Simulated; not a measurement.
# MgCdSe2: a trial structure relaxed, part 2 of 2

The task: take a trial cell of MgCdSe2 to zero force and stress.

DFT PBE, scalar-relativistic, plane waves, PAW. The steps go on from the part before.

## (4) Relaxation on the finer mesh

The end of the coarse run is made exact in the group found at a tolerance of 0.06 Å and reduced to its primitive cell.

The input, input.yaml:

```yaml
crystal:
  lattice:
    - [1.9925321007, 1.1503889447, 6.49325547]
    - [-1.9925321007, 1.1503889447, 6.49325547]
    - [0.0, -2.3007778894, 6.49325547]
  atoms:
    - { symbol: Mg, position: [0.5, 0.5, 0.5] }
    - { symbol: Cd, position: [0.0, 0.0, 0.0] }
    - { symbol: Se, position: [0.7535295687, 0.7535295687, 0.7535295687] }
    - { symbol: Se, position: [0.2464704313, 0.2464704313, 0.2464704313] }
basis:
  ecutwfc: 420
kpoints:
  mp_grid: { grid: [12, 12, 12] }
hamiltonian:
  xc: pbe
scf:
  occupations: { method: gaussian, width: 0.02 }
output:
  forces: true
  stress: true
  eigenvalues: true
relax:
  adjacent_minimum: "off"
  f_tol: 0.01
  max_steps: 80
  cell: { stress_tol: 0.05 }
```

The run is started by

```console
$ dft run input.yaml --threads 1 --pin off --max-ram 2560MiB --backend cpu --events-out ev --progress --plain --runs-dir out
```

What it wrote:

```text
Warning: RAYON_NUM_THREADS=1 ignored (pool sized by the plan → 1); use --threads N
basis.fft_grid_basis auto: the FFT boxes are laid along the combinations [[1, 0, -1], [0, 1, -1], [0, 0, 1]] of the cell's own vectors, 3.985, 3.985 and 6.889 Å long. The dense box has 27×27×48 points. Along the cell's own vectors, as sized, it would have 48×48×48, 3.16 times as many. Of the 12 symmetry operations that the crystal satisfies within crystal.symmetry.tolerance (time reversal apart; of a slab, those that keep its plane) the dense box along the cell's own vectors carries 12, and the one as laid loses 8 of those. basis.fft_grid_basis: typed keeps the cell's own vectors: state it where this run's energies or levels are differenced outside the engine with another run's, or held beside a run that keeps those vectors.
Engine: dft, x86_64-unknown-linux-gnu
Pseudopotentials: kind: paw
Pseudopotential: Mg, paw, valence charge 10, recommended cutoff 420 eV (normal), Mg.paw
Pseudopotential: Cd, paw, valence charge 20, recommended cutoff 420 eV (normal), Cd.paw
Pseudopotential: Se, paw, valence charge 16, recommended cutoff 420 eV (normal), Se.paw
Functional definition: PBE
  parameter kappa = 0.804
  parameter beta = 0.06672455060314922
  exchange = pbe_x(kappa = kappa, mu = beta*pi^2/3)
  correlation = pbe_c(beta = beta)
Crystal: 4 atoms, lattice volume = 89.303 Å³
Basis set: ecut = 420 eV, 1755 PW (Γ), FFT grids on a1−a3, a2−a3, a3, exchange–correlation on 54×54×96 points (8 copies of the dense FFT grid, shifted against one another)
Bands: 38, of which v1, the nominal top of the filled ones, is band 31 counted from 1 (30 counted from 0)
Symmetry: 12 space group operations
Space group: R-3m (ITA 166), of the structure as read, at distance tolerance 4.5e-5 Å
k-points: 189 of 1728
Non-local potential: Mg, projectors of the file, l = 0: 3, l = 1: 2, l = 2: 1
Non-local potential: Cd, projectors of the file, l = 0: 3, l = 1: 2, l = 2: 2, l = 3: 1
Non-local potential: Se, projectors of the file, l = 0: 2, l = 1: 2, l = 2: 3, l = 3: 1
PAW form: soft (Blöchl's): semilocal exchange-correlation on the pseudo side does not see the compensation charge
PAW one-centre angular grid: Mg, 110 points (default); XC on 64 Gauss nodes
PAW one-centre angular grid: Cd, 590 points (default); XC on 64 Gauss nodes
PAW one-centre angular grid: Se, 590 points (default); XC on 64 Gauss nodes
Initial density: superposition of atomic densities (neutral atoms: chi_scale 0, normalization atom), corrected by the library's trained network
Initial wavefunctions: pseudopotential atomic-orbital guess
Functional: x = pbe(κ = 0.804, μ = 0.2195149727645171), c = pbe(β = 0.06672455060314922)
SCF iter   1: F=—  HF=-21119.792919 eV  |F-HF|=—  |Δ(HF+E_count)|=         —  Δρ=6.13e-4  dr2=5.11e-4  ethr=1.77e-3  ⟨swp⟩=6.1  Hψ=27131  notcnv=0
preconditioner: auto → Resta (q_TF=auto, 2.567 Å⁻¹)  ε∞=4.0  [insulator: Δε(μ)=0.582 eV  Ē_g=11.558 eV  σ=0.020 eV  W_gap=1.00  n_scr=28 (ndim 8)  ℏωp=20.0 eV  f_vac=0.012  D(μ)=0.00/eV (n_scr^D=0)  ε∞_Penn≈4.0]
SCF iter   2: F=—  HF=-21119.793739 eV  |F-HF|=—  |Δ(HF+E_count)|=   8.19e-4  Δρ=3.48e-4  dr2=1.40e-4  ethr=8.24e-7  ⟨swp⟩=2.9  Hψ=14893  notcnv=0  defer=269
SCF iter   3: F=—  HF=-21119.793831 eV  |F-HF|=—  |Δ(HF+E_count)|=   9.27e-5  Δρ=1.10e-4  dr2=1.07e-5  ethr=2.26e-7  ⟨swp⟩=2.0  Hψ=9266  notcnv=0  defer=269
SCF iter   4: F=—  HF=-21119.793836 eV  |F-HF|=—  |Δ(HF+E_count)|=   5.14e-6  Δρ=3.86e-5  dr2=1.77e-6  ethr=1.72e-8  ⟨swp⟩=2.5  Hψ=10684  notcnv=0  defer=269
SCF iter   5: F=—  HF=-21119.793838 eV  |F-HF|=—  |Δ(HF+E_count)|=   1.31e-6  Δρ=1.13e-5  dr2=1.61e-7  ethr=2.86e-9  ⟨swp⟩=2.0  Hψ=11723  notcnv=0  defer=269
SCF iter   6: F=-21119.793838 eV  HF=-21119.793838 eV  |F-HF|=1.68e-8  |Δ(HF+E_count)|=   9.44e-8  Δρ=4.96e-6  dr2=2.31e-8  ethr=1.61e-10  ⟨swp⟩=7.8  Hψ=31450  notcnv=0
SCF 1 converged in 6 iterations: F = -21119.793838 eV  dr2 = 2.31e-8
relax step   1: F+E_penalty+E_count = -21119.79383753 eV  Δ(F+E_penalty+E_count) = +0.000e0 eV  max|allowed force component| = 4.168e-3 eV/Å  Δτ_max = 0.0000 Å  P = -0.020 GPa  Ω = 89.303 Å³  (6 SCF iters, dr2 threshold 1.00e-7 eV, accepted)
Initial density: handed on by an earlier stage of this run
Initial wavefunctions: pseudopotential atomic-orbital guess (no wavefunctions were taken with the density)
iter 1 solved again at ethr=9.16e-8 eV; its pass at ethr=3.10e-3 eV (dr2=5.68e-5 eV) is discarded
SCF iter   1: F=—  HF=-21119.793832 eV  |F-HF|=—  |Δ(HF+E_count)|=         —  Δρ=4.89e-6  dr2=2.31e-8  ethr=9.16e-8  ⟨swp⟩=3.0  Hψ=44668  notcnv=0
preconditioner: auto → Resta (q_TF=auto, 2.567 Å⁻¹)  ε∞=4.0  [insulator: Δε(μ)=0.589 eV  Ē_g=11.556 eV  σ=0.020 eV  W_gap=1.00  n_scr=28 (ndim 8)  ℏωp=20.0 eV  f_vac=0.011  D(μ)=0.00/eV (n_scr^D=0)  ε∞_Penn≈4.0]
SCF iter   2: F=—  HF=-21119.793838 eV  |F-HF|=—  |Δ(HF+E_count)|=   5.69e-6  Δρ=3.26e-6  dr2=1.07e-8  ethr=3.72e-11  ⟨swp⟩=2.9  Hψ=13749  notcnv=0
SCF iter   3: F=—  HF=-21119.793838 eV  |F-HF|=—  |Δ(HF+E_count)|=   9.89e-9  Δρ=9.31e-7  dr2=1.35e-9  ethr=1.72e-11  ⟨swp⟩=2.0  Hψ=10206  notcnv=0
SCF iter   4: F=—  HF=-21119.793838 eV  |F-HF|=—  |Δ(HF+E_count)|=  2.18e-10  Δρ=4.20e-7  dr2=1.77e-10  ethr=2.18e-12  ⟨swp⟩=2.0  Hψ=12096  notcnv=0
SCF iter   5: F=-21119.793838 eV  HF=-21119.793838 eV  |F-HF|=0.00e0  |Δ(HF+E_count)|=  1.06e-10  Δρ=1.23e-7  dr2=1.47e-11  ethr=1.00e-12  ⟨swp⟩=4.1  Hψ=24537  notcnv=0
SCF 2 converged in 5 iterations: F = -21119.793838 eV  dr2 = 1.47e-11
relax step   2: F+E_penalty+E_count = -21119.79383754 eV  Δ(F+E_penalty+E_count) = -5.581e-9 eV  max|allowed force component| = 4.168e-3 eV/Å  Δτ_max = 0.0000 Å  P = -0.020 GPa  Ω = 89.303 Å³  stress off target by 4.94e-2 GPa  SCF on the basis re-selected at this cell (its energy is not comparable with the rows above)  (5 SCF iters)
basis re-selected at this cell: Δ(F+E_penalty+E_count) = -5.581e-9 eV, ΔP = -0.000 GPa vs the last step (what re-selecting the basis moved, of the pressure what is left beyond the Pulay correction that the steps carried, after the strain that the cell walked since its last selection, with what the two solves' SCF thresholds leave and, on support functions, any second-order correction that the steps lacked; it is no measure of the basis error at this ecutwfc). This SCF's stress stands 4.94e-2 GPa from its target on what of the cell is left free (relax.cell.stress_tol is 5.00e-2 GPa) and its largest allowed force component is 4.17e-3 eV/Å (relax.f_tol is 1.00e-2 eV/Å): within both
SCF converged after 5 iterations
Free energy (F): -21119.793838 eV
Harris-Foulkes:  -21119.793838 eV  (|F-HF|=0.00e0)
Internal energy: -21119.793838 eV  (E = F + TS)
E sigma→0 (E₀):  -21119.793838 eV
Fermi energy:    9.034927 eV
--- Per-component energies (eV) ---
  E_band       = -1522.403418
  E_kinetic    = 819.221099
  E_local      = -9561.739710  (includes V_loc(G=0)·N_el)
  E_nonlocal   = -1062.781659
  E_hartree    = 4435.706238
  E_xc         = -414.956306
  E_vxc        = -456.532090  (∫ρ·V_xc dr)
  E_paw        = -8199.274051  (= ΣΔE_a)
  E_vpaw       = -131.982549  (= ΣTr[D̂ρ^β])
  E_aug_tail   = -0.001156  (compensation charges beyond the density's cutoff)
  E_ewald      = -7135.968292
  E_smearing   = -0.000000  (= −TS)
  E_closure    = 0.000000  (closes the sum)
  Σ components = -21119.793838   (vs F -21119.793838, Δ=0.00e0)
--- Forces (eV/Å), atoms counted from 1 ---
  atom   1  Mg    -0.00000000    -0.00000000    -0.00000000
  atom   2  Cd    -0.00000000     0.00000000     0.00000000
  atom   3  Se    -0.00000000     0.00000000    -0.00416849
  atom   4  Se     0.00000000     0.00000000     0.00416849
  max |Σ_I F_I| component: 4.52e-30 eV/Å
--- Stress (GPa, compression-positive) ---
       -0.049400       0.000000      -0.000000
        0.000000      -0.049400       0.000000
       -0.000000       0.000000       0.038592
  P = ⅓ Tr σ = -0.0201 GPa (-0.201 kbar)
--- Band table (eV; the first three rows and the last of 189) ---
  k-point 0: bands = ["-93.0534", "-66.7618", "-54.1277", "-54.1277", "-54.1231", "-37.6605", "-37.6605", "-37.6604", "-37.6604", "-37.6575", "-37.6574", "-37.6551", "-37.6551", "-37.6550", "-37.6550", "-33.5188", "-33.5131", "-33.5131", "-4.0430", "-3.0535", "0.8339", "0.8339", "0.8764", "1.0277", "1.0277", "3.9078", "8.4287", "8.4287", "8.4542", "8.4542", "8.4640", "9.9154", "12.1598", "14.4113", "14.4113", "15.6471", "16.6978", "16.6978"]
  k-point 1: bands = ["-93.0534", "-66.7618", "-54.1278", "-54.1277", "-54.1231", "-37.6605", "-37.6605", "-37.6604", "-37.6604", "-37.6575", "-37.6574", "-37.6551", "-37.6551", "-37.6550", "-37.6549", "-33.5187", "-33.5132", "-33.5131", "-3.9945", "-3.0452", "0.8420", "0.8464", "0.8903", "1.0255", "1.0281", "3.9799", "7.8261", "7.9676", "8.3484", "8.3931", "8.5215", "10.5485", "12.5441", "13.8616", "14.5996", "16.2530", "16.3619", "16.7756"]
  k-point 2: bands = ["-93.0534", "-66.7618", "-54.1279", "-54.1278", "-54.1231", "-37.6605", "-37.6605", "-37.6604", "-37.6604", "-37.6574", "-37.6574", "-37.6551", "-37.6550", "-37.6550", "-37.6549", "-33.5187", "-33.5135", "-33.5132", "-3.8562", "-3.0219", "0.8604", "0.8666", "0.9370", "1.0226", "1.0335", "4.1964", "6.9041", "7.1022", "8.1436", "8.2352", "8.4377", "11.4591", "12.7676", "13.8942", "15.0987", "15.7366", "15.9974", "16.8797"]
  k-point 188: bands = ["-93.0534", "-66.7618", "-54.1277", "-54.1277", "-54.1231", "-37.6605", "-37.6605", "-37.6604", "-37.6604", "-37.6574", "-37.6574", "-37.6551", "-37.6551", "-37.6550", "-37.6550", "-33.5188", "-33.5131", "-33.5131", "-3.6441", "-3.5667", "0.8356", "0.8356", "0.9081", "1.0279", "1.0279", "5.4015", "5.7003", "8.1408", "8.1408", "8.7231", "8.7231", "12.1182", "12.1982", "15.1623", "15.3796", "15.3796", "15.9105", "15.9105"]
--- Relaxed structure (1 steps of the walk, 1 accepted, 1 SCFs on fresh bases) ---
  F+E_penalty+E_count = -21119.79383754 eV   max|allowed force component| = 4.168e-3 eV/Å   (the final SCF, on the basis selected at the relaxed cell)
  cell:  # Å, volume = 89.3025 Å³
    - [1.9925321006929715, 1.150388944704058, 6.49325547]
    - [-1.9925321006929715, 1.150388944704058, 6.49325547]
    - [0.0, -2.300777889408116, 6.49325547]
  atoms:
    - { symbol: Mg, position: [0.5, 0.5, 0.5] }
    - { symbol: Cd, position: [0.0, 0.0, 0.0] }
    - { symbol: Se, position: [0.7535295687, 0.7535295687, 0.7535295687] }
    - { symbol: Se, position: [0.24647043129999996, 0.24647043129999996, 0.24647043129999996] }
```

Wall time 66 s (1 thread of AMD EPYC 7R43 (Zen 3), shared host); peak memory 0.76 GiB.

Step by step:

```
step  energy from step 1 (eV/cell)  largest force component (eV/Å)  pressure (GPa)  volume (Å³)
   1                        0.0000                          0.0042           -0.02        89.30
   2                        0.0000                          0.0042           -0.02        89.30
```

Step 1 is the start. Step 2 repeats the geometry before it on a plane-wave basis chosen anew for that cell, so its energy need not be comparable with the rows above.

Lengths and angles in the start's conventional setting:

|  | before | after | change |
| --- | --- | --- | --- |
| a (Å) | 3.985 | 3.985 | 0.0 % |
| b (Å) | 3.985 | 3.985 | 0.0 % |
| c (Å) | 19.480 | 19.480 | 0.0 % |
| volume (Å³/atom) | 22.33 | 22.33 | 0.0 % |
| shortest distance (Å) | 2.777 | 2.777 | 0.0 % |
| space group (0.01 Å) | R-3m | R-3m | same |

The run keeps the 12 symmetry operations of the start, so it could not have lowered the symmetry.

## (5) Changing settings: occupations.method cold, occupations.width 0.01, chi_scale 0.0

Changes to input.yaml since step 4:

```diff
@@ -17,11 +17,7 @@
 scf:
-  occupations: { method: gaussian, width: 0.02 }
+  occupations: { method: cold, width: 0.01 }
+  initial_density: { chi_scale: 0.0 }
 output:
   forces: true
+  eigenvalues: true
   stress: true
-  eigenvalues: true
-relax:
-  adjacent_minimum: "off"
-  f_tol: 0.01
-  max_steps: 80
-  cell: { stress_tol: 0.05 }
```

The run is started by

```console
$ dft run input.yaml --threads 1 --pin off --max-ram 2560MiB --backend cpu --events-out ev --progress --plain --runs-dir out
```

What it wrote (excerpt; [...] marks lines left out):

```text
Warning: RAYON_NUM_THREADS=1 ignored (pool sized by the plan → 1); use --threads N
[...]
Pseudopotentials: kind: paw
Pseudopotential: Mg, paw, valence charge 10, recommended cutoff 420 eV (normal), Mg.paw
Pseudopotential: Cd, paw, valence charge 20, recommended cutoff 420 eV (normal), Cd.paw
Pseudopotential: Se, paw, valence charge 16, recommended cutoff 420 eV (normal), Se.paw
Functional definition: PBE
[...]
Crystal: 4 atoms, lattice volume = 89.303 Å³
Basis set: ecut = 420 eV, 1755 PW (Γ), FFT grids on a1−a3, a2−a3, a3, exchange–correlation on 54×54×96 points (8 copies of the dense FFT grid, shifted against one another)
Bands: 38, of which v1, the nominal top of the filled ones, is band 31 counted from 1 (30 counted from 0)
Symmetry: 12 space group operations
Space group: R-3m (ITA 166), of the structure as read, at distance tolerance 4.5e-5 Å
k-points: 189 of 1728
[...]
Free energy (F): -21119.793838 eV
[...]
E sigma→0 (E₀):  -21119.793838 eV
Fermi energy:    9.041798 eV
Step filling:    the computed levels leave a gap of 0.5895 eV = 59.0 smearing widths at the electron count; against every level under it full and every level over it empty, smearing changes F+E_penalty+E_count by +0.00e0 meV and its σ→0 estimate by +0.00e0 meV
[...]
--- Forces (eV/Å), atoms counted from 1 ---
  atom   1  Mg    -0.00000000     0.00000000    -0.00000000
  atom   2  Cd    -0.00000000     0.00000000    -0.00000000
  atom   3  Se    -0.00000000     0.00000000    -0.00411612
  atom   4  Se     0.00000000     0.00000000     0.00411612
[...]
--- Stress (GPa, compression-positive) ---
       -0.049493       0.000000      -0.000000
        0.000000      -0.049493       0.000000
       -0.000000       0.000000       0.038491
  P = ⅓ Tr σ = -0.0202 GPa (-0.202 kbar)
--- Band table (eV; the first three rows and the last of 189) ---
[...]
```

Run time: 36 s. Hardware: 1 thread of AMD EPYC 7R43 (Zen 3), shared host; peak memory 0.7 GiB.

| run | ending | energy change | pressure (GPa) | gap (eV) | force (eV/Å) | cycles | time |
| --- | --- | --- | --- | --- | --- | --- | --- |
| step 4 | converged | 0 | 0.0 | 0.59 | 0.00 | - | 66 s |
| variant | converged | 0.0 meV/atom (σ→0) | 0.0 | 0.59 | 0.00 | 8 | 36 s |

The changed input (smearing and start) leaves the energy the same to the digits printed.

## (6) Summary of results

This closing draws on all 2 parts. Changes of volume or cell count from the first structure of part 1.

```
                              quantity                                                                        value
symmetry at the end (tolerance 0.02 Å)                                                   space group R-3m (No. 166)
                     conventional cell  a = 3.985 Å, b = 3.985 Å, c = 19.480 Å, α = 90.00°, β = 90.00°, γ = 120.00°
                                volume                                                                22.33 Å³/atom
              energy over the elements                                                                -0.85 eV/atom
                       gap on the mesh                                                                      0.59 eV
```

The space group R-3m (No. 166) is kept, and the volume per atom shrinks by 8.4 % from the first guess. It lies below the elements, which doesn't yet make it stable: competing phases were not computed in this session. No finished test with a distortion of lower symmetry is shown, so the end may be a saddle point.
